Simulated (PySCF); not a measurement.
# C₆H₇NOS: runs on many settings

Aim: see how C₆H₇NOS (`N#CC1=C[S@](=O)CCC1`) answers to the choice of functional, basis, grid and SCF options.

Computed with PySCF 2.14.0, with density-fitted response routines of our own, on a single molecule in the gas phase. Atoms are numbered from 0 throughout.

1 further run of the same task is left out (for a known fault of the program). Runs told in other sessions of the task aren't counted.

## Step 1: Starting geometry

16 atoms, charge 0, multiplicity 1; geometry from: GFN2-xTB.

Bonds of the start (Å): N0–C1 1.15, C1–C2 1.42, C2–C3 1.33, C3–S4 1.81, S4–O5 1.46, S4–C6 1.86, C6–C7 1.52, C7–C8 1.53, C8–C2 1.50, C3–H9 1.08, C6–H10 1.09, C6–H11 1.09, C7–H12 1.09, C7–H13 1.09, C8–H14 1.09, C8–H15 1.10.

## Step 2: NMR shieldings: PBE0/pcSseg-1

Job settings and geometry (Å):

```
{"job": {"kind": "nmr", "xc": "PBE0", "basis": "pcSseg-1"}, "charge": 0, "multiplicity": 1}
N      3.518311     0.778672     1.142191
C      2.448318     0.636214     0.757169
C      1.132222     0.442469     0.264997
C      0.293031     1.476797     0.232666
S     -1.410378     1.435616    -0.385762
O     -2.193543     2.169717     0.604809
C     -1.625692    -0.376284    -0.046760
C     -0.545717    -1.102859    -0.824024
C      0.815898    -0.966826    -0.149155
H      0.586211     2.457993     0.575300
H     -2.624130    -0.637027    -0.394524
H     -1.566181    -0.538673     1.028094
H     -0.501334    -0.683480    -1.832624
H     -0.790607    -2.163105    -0.916123
H      1.604762    -1.325601    -0.815982
H      0.851232    -1.594678     0.748317
```

Method: GIAO PBE0/pcSseg-1 NMR shielding, non-relativistic, gas phase.

Launch:

```bash
$ OMP_NUM_THREADS=1 python probes_run.py task.json out
```

One launch serves the whole session: the jobs run in the order shown.

Output:

```text
coarse grid: 14632 points
cycle   1  E = -760.0579424936  dE =  1.740e+00  |g| = 9.526e-01  |ddm| = 4.068e+00
cycle   2  E = -759.0427529065  dE =  1.015e+00  |g| = 2.383e+00  |ddm| = 4.867e+00
cycle   3  E = -760.2304631145  dE = -1.188e+00  |g| = 2.245e-01  |ddm| = 4.132e+00
cycle   4  E = -760.2388741771  dE = -8.411e-03  |g| = 1.423e-01  |ddm| = 4.424e-01
cycle   5  E = -760.2431568386  dE = -4.283e-03  |g| = 4.636e-02  |ddm| = 1.658e-01
cycle   6  E = -760.2435614559  dE = -4.046e-04  |g| = 1.773e-02  |ddm| = 4.523e-02
cycle   7  E = -760.2436286793  dE = -6.722e-05  |g| = 2.835e-03  |ddm| = 1.766e-02
cycle   8  E = -760.2436304669  dE = -1.788e-06  |g| = 9.978e-04  |ddm| = 4.141e-03
final grid: 138800 points
cycle   9  E = -760.3104269474  dE = -2.710e-05  |g| = 1.125e-02  |ddm| = 3.537e-02
cycle  10  E = -760.3103753511  dE =  5.160e-05  |g| = 1.901e-02  |ddm| = 3.808e-02
cycle  11  E = -760.3104548064  dE = -7.946e-05  |g| = 2.963e-03  |ddm| = 2.755e-02
cycle  12  E = -760.3104564693  dE = -1.663e-06  |g| = 4.796e-04  |ddm| = 3.102e-03
cycle  13  E = -760.3104565063  dE = -3.699e-08  |g| = 2.779e-04  |ddm| = 6.238e-04
cycle  14  E = -760.3104565226  dE = -1.629e-08  |g| = 8.229e-05  |ddm| = 2.806e-04
cycle  15  E = -760.3104565239  dE = -1.280e-09  |g| = 2.963e-05  |ddm| = 8.825e-05
cycle  16  E = -760.3104565241  dE = -1.901e-10  |g| = 8.181e-06  |ddm| = 3.140e-05
converged SCF energy = -760.3104565241

GIAO shielding tensors (ppm)
atom      isotropic    diamagn.    paramagn.     s11        s22        s33       span
  0 N      -51.623     339.923    -391.546   -196.525   -192.582    234.238    430.763
  1 C       65.068     257.521    -192.452    -55.308    -44.854    295.368    350.676
  2 C       65.254     258.226    -192.972    -35.851     78.203    153.411    189.262
  3 C       20.881     256.517    -235.636    -79.063     27.875    113.830    192.893
  4 S      170.021    1050.852    -880.831    -31.057     58.491    482.629    513.687
  5 O      280.845     393.279    -112.434     82.726    296.806    463.001    380.275
  6 C      130.481     252.489    -122.008     97.734    132.503    161.207     63.473
  7 C      165.888     248.705     -82.817    156.380    165.324    175.960     19.580
  8 C      153.509     245.444     -91.935    142.819    154.732    162.975     20.155
  9 H       24.374      30.659      -6.285     21.591     24.402     27.129      5.538
 10 H       28.413      29.609      -1.196     25.286     27.095     32.859      7.574
 11 H       28.989      30.907      -1.918     26.385     27.996     32.586      6.201
 12 H       30.058      29.736       0.322     26.244     28.654     35.276      9.032
 13 H       29.656      29.013       0.643     23.963     27.902     37.103     13.140
 14 H       29.433      28.833       0.600     24.684     28.450     35.164     10.479
 15 H       29.237      29.377      -0.141     25.305     28.095     34.310      9.005
```

Wall time 47 s (1 thread of Intel Xeon Platinum 8488C, shared host); peak memory 0.85 GiB.

The references, computed at this level on geometries of the same kind, shield at (ppm): ¹H TMS 31.72, ¹³C TMS 186.9, ¹⁵N NH3 267.7, ¹⁷O H2O 336.1, ³³S CS2 504. Their shielding less the atom's gives the shift. The references are single molecules in the gas phase, so shifts against H2O, NH3, PH3, H3PO4 or CFCl3 are not on the usual liquid scales and can be off by tens of ppm.

```
atoms                         environment  σ (ppm)  δ (ppm)  δ scaled to CDCl3
   C3                           alkene CH     20.9    166.0              155.7
   C1                      nitrile carbon     65.1    121.9              117.0
   C2     fully substituted alkene carbon     65.3    121.7              116.8
   C6                 sp3 CH2 bonded to S    130.5     56.4               48.8
   C8                     allylic sp3 CH2    153.5     33.4               30.7
   C7                   sp3 CH2 in a ring    165.9     21.0               18.6
   H9            hydrogen on an alkene CH    24.37     7.34               7.03
  H10  hydrogen on an sp3 CH2 bonded to S    28.41     3.30               3.22
  H11  hydrogen on an sp3 CH2 bonded to S    28.99     2.73               2.68
  H15      hydrogen on an allylic sp3 CH2    29.24     2.48               2.44
  H14      hydrogen on an allylic sp3 CH2    29.43     2.28               2.26
  H13    hydrogen on an sp3 CH2 in a ring    29.66     2.06               2.05
  H12    hydrogen on an sp3 CH2 in a ring    30.06     1.66               1.67
   N0                    nitrile nitrogen    -51.6    319.4                  –
   S4                    sulfoxide sulfur      170      334                  –
   O5                          S=O oxygen    280.8     55.2                  –
```

The scaled column applies a straight-line fit of computed shieldings to shifts measured in CDCl3, with any fitted terms for Cl, Br or S neighbours (root-mean-square error 0.16 ppm for H, 1.9 ppm for C).

Charges from the same density, by scheme (e):

```
atoms  Mulliken    IAO  Hirshfeld  ESP fit
   N0     -0.23  -0.23      -0.21    -0.41
   C1      0.16   0.14       0.08     0.26
   C2     -0.27  -0.03       0.02     0.08
   C3     -0.17  -0.31      -0.05    -0.31
   S4      0.71   1.12       0.34     0.32
   O5     -0.60  -0.90      -0.36    -0.43
   C6     -0.33  -0.41      -0.08    -0.22
   C7     -0.26  -0.27      -0.07    -0.16
   C8     -0.10  -0.26      -0.06    -0.03
```

Mayer bond orders: N0–C1 3.02, C1–C2 1.05, C2–C3 1.75, C3–S4 0.90, S4–O5 1.56, S4–C6 0.88, C6–C7 1.00, C7–C8 1.04, C8–C2 1.00.

Ring of atoms C2, C3, S4, C6, C7, C8: NICS(0) -2.5, NICS(1) -2.8, NICS(1)zz 2.4 ppm (means of both faces; NICS(1) differs between them: -1.6 and -3.9). The ring holds saturated atoms, so no π current runs round it: these values come from its σ bonds, any local π bonds and neighbouring rings, and say nothing of aromaticity.

Orbitals, density, ELF and potential are computed afterwards from the orbital file.

Frontier orbitals at PBE0/pcSseg-1, with the share of their density that lies nearest to each atom:

```
orbital  energy (eV)                    lies on
   HOMO        -7.11   O5 50 %; S4 26 %; C6 8 %
   LUMO        -2.02  C3 29 %; C2 23 %; N0 14 %
```

ELF in a plane through or near 8 of the atoms.

Ten even steps from '0' (0.00) to '9' (1.00):
```
0000000000000000000000000000
0000000000000000000000000000
0000000000000000000000000000
0000000000000000000000000000
0000000000000003883000000000
0000000000342008999200000000
0000000000676328998000000000
0000122100461285771000000000
0015775652263375884798000000
0048987737658515728999200000
0058944497444303527999200000
0047887856579624884454000000
0003554540253575452000000000
0000011100798534675300000000
0000000002999205738730000000
0000000000895027878620000000
0000000000120015776310000000
0000000000000001221000000000
0000000000000000000000000000
0000000000000000000000000000
```
The map spans 12.7 Å across and 10.6 Å up, centred on the molecule. Atoms in the plane (x, y in Å): N0 (-3.8, -0.2), C1 (-2.6, -0.2), C2 (-1.2, -0.2), O5 (1.6, -2.7), C6 (1.6, 0.0), C8 (-0.6, 1.1), H10 (2.7, 0.1), H13 (1.3, 2.1).

On the surface of density 0.002 e/bohr³ the electrostatic potential runs from -1.82 V near O5 to 1.35 V near H13.

## Step 3: TDDFT and polarisability: PBE0/def2-SVPD

Same as in step 2 but for these lines:

```diff
@@ -1,2 +1,2 @@
-{"job": {"kind": "nmr", "xc": "PBE0", "basis": "pcSseg-1"}, "charge": 0, "multiplicity": 1}
+{"job": {"kind": "uv", "xc": "PBE0", "basis": "def2-SVPD", "nstates": 6, "ntriplets": 2}, "charge": 0, "multiplicity": 1}
 N      3.518311     0.778672     1.142191
```

Level: TDDFT PBE0/def2-SVPD, vertical, gas phase, core orbitals frozen in the response.

Output:

```text
coarse grid: 14632 points
cycle   1  E = -759.7386370382  dE =  1.658e+00  |g| = 9.013e-01  |ddm| = 7.042e+00
cycle   2  E = -758.7904220618  dE =  9.482e-01  |g| = 2.285e+00  |ddm| = 5.028e+00
cycle   3  E = -759.9055075965  dE = -1.115e+00  |g| = 1.944e-01  |ddm| = 4.137e+00
cycle   4  E = -759.9116433487  dE = -6.136e-03  |g| = 1.275e-01  |ddm| = 6.559e-01
cycle   5  E = -759.9152658417  dE = -3.622e-03  |g| = 4.114e-02  |ddm| = 2.829e-01
cycle   6  E = -759.9156054351  dE = -3.396e-04  |g| = 1.342e-02  |ddm| = 7.560e-02
cycle   7  E = -759.9156458532  dE = -4.042e-05  |g| = 2.344e-03  |ddm| = 2.717e-02
cycle   8  E = -759.9156471542  dE = -1.301e-06  |g| = 8.570e-04  |ddm| = 7.340e-03
final grid: 138800 points
cycle   9  E = -760.0083276407  dE = -3.009e-05  |g| = 1.042e-02  |ddm| = 1.668e-01
cycle  10  E = -760.0082820054  dE =  4.564e-05  |g| = 1.746e-02  |ddm| = 4.996e-02
cycle  11  E = -760.0083531661  dE = -7.116e-05  |g| = 2.897e-03  |ddm| = 3.440e-02
cycle  12  E = -760.0083548590  dE = -1.693e-06  |g| = 4.506e-04  |ddm| = 4.566e-03
cycle  13  E = -760.0083548969  dE = -3.787e-08  |g| = 2.274e-04  |ddm| = 1.346e-03
cycle  14  E = -760.0083549074  dE = -1.058e-08  |g| = 8.772e-05  |ddm| = 4.594e-04
cycle  15  E = -760.0083549090  dE = -1.595e-09  |g| = 2.860e-05  |ddm| = 2.116e-04
cycle  16  E = -760.0083549092  dE = -1.760e-10  |g| = 8.477e-06  |ddm| = 6.192e-05
converged SCF energy = -760.0083549092

Static polarisability (au): isotropic 97.642, principal 68.448 95.223 129.254

Singlet excitations
state   eV       nm        f      main configurations
  1   3.9700    312.3   0.03193   H->L 0.96
  2   4.9641    249.8   0.03366   H-1->L 0.86, H-2->L 0.11
  3   5.7505    215.6   0.03501   H->L+1 0.78, H->L+3 0.09
  4   6.0799    203.9   0.25192   H-2->L 0.68
  5   6.1644    201.1   0.00365   H->L+2 0.75, H-3->L 0.08
  6   6.2668    197.8   0.00137   H-3->L 0.86

Triplet excitations (Tamm-Dancoff, eV): 3.3394 3.9415
```

Run time: 61 s. Hardware: 1 thread of Intel Xeon Platinum 8488C, shared host; peak memory 1 GiB.

Frontier orbitals and where they lie:

```
orbital      eV                      atoms
 HOMO−3  -10.02   N0 42 %, C1 31 %, C8 7 %
 HOMO−2   -8.84  O5 24 %, C3 22 %, C2 14 %
 HOMO−1   -8.22   O5 46 %, C3 16 %, S4 9 %
   HOMO   -7.22   O5 46 %, S4 29 %, C6 9 %
   LUMO   -2.09  C3 29 %, C2 22 %, N0 13 %
 LUMO+1   -0.15  S4 27 %, C6 10 %, C7 10 %
 LUMO+2    0.22  N0 23 %, S4 21 %, C1 17 %
```

With each of the 6 states as a Gaussian band of 0.4 eV half-width at 1/e, the curve within the window shown has maxima at 312 nm (ε 1,300), 249 nm (ε 1,400), 205 nm (ε 11,000) L/(mol cm). Beyond the last state computed it falls off for lack of states. The curve at chosen wavelengths:

```json
{"nm": "189", "ε (L/mol/cm)": "2425"}
{"nm": "196", "ε (L/mol/cm)": "7205"}
{"nm": "203", "ε (L/mol/cm)": "10944"}
{"nm": "210", "ε (L/mol/cm)": "9846"}
{"nm": "218", "ε (L/mol/cm)": "5473"}
{"nm": "225", "ε (L/mol/cm)": "2609"}
{"nm": "232", "ε (L/mol/cm)": "1421"}
{"nm": "239", "ε (L/mol/cm)": "1261"}
{"nm": "246", "ε (L/mol/cm)": "1386"}
{"nm": "253", "ε (L/mol/cm)": "1356"}
{"nm": "261", "ε (L/mol/cm)": "1065"}
{"nm": "268", "ε (L/mol/cm)": "763"}
{"nm": "275", "ε (L/mol/cm)": "586"}
{"nm": "282", "ε (L/mol/cm)": "594"}
{"nm": "289", "ε (L/mol/cm)": "755"}
{"nm": "296", "ε (L/mol/cm)": "984"}
{"nm": "304", "ε (L/mol/cm)": "1207"}
{"nm": "311", "ε (L/mol/cm)": "1293"}
{"nm": "318", "ε (L/mol/cm)": "1256"}
{"nm": "325", "ε (L/mol/cm)": "1118"}
{"nm": "332", "ε (L/mol/cm)": "920"}
{"nm": "339", "ε (L/mol/cm)": "708"}
{"nm": "347", "ε (L/mol/cm)": "488"}
{"nm": "354", "ε (L/mol/cm)": "333"}
{"nm": "361", "ε (L/mol/cm)": "218"}
{"nm": "368", "ε (L/mol/cm)": "137"}
```

Leading natural transition orbitals of singlet state 4: the hole lies on C3 26 %; N0 23 %; C2 15 %; the particle on C2, C3 about 22 % each; N0 15 %; S4 10 %.

Leading natural transition orbitals of singlet state 1: the hole lies on O5 53 %; S4 26 %; C3, C6 about 6 % each; the particle on C2, C3 about 26 % each; N0 13 %; S4 8 %.

Further results of this job:

```
           property  computed
  dipole moment (D)      4.86
polarisability (Å³)     14.47
 HOMO–LUMO gap (eV)      5.13
      −ε(HOMO) (eV)      7.22
```

[end of part 1 of 3]
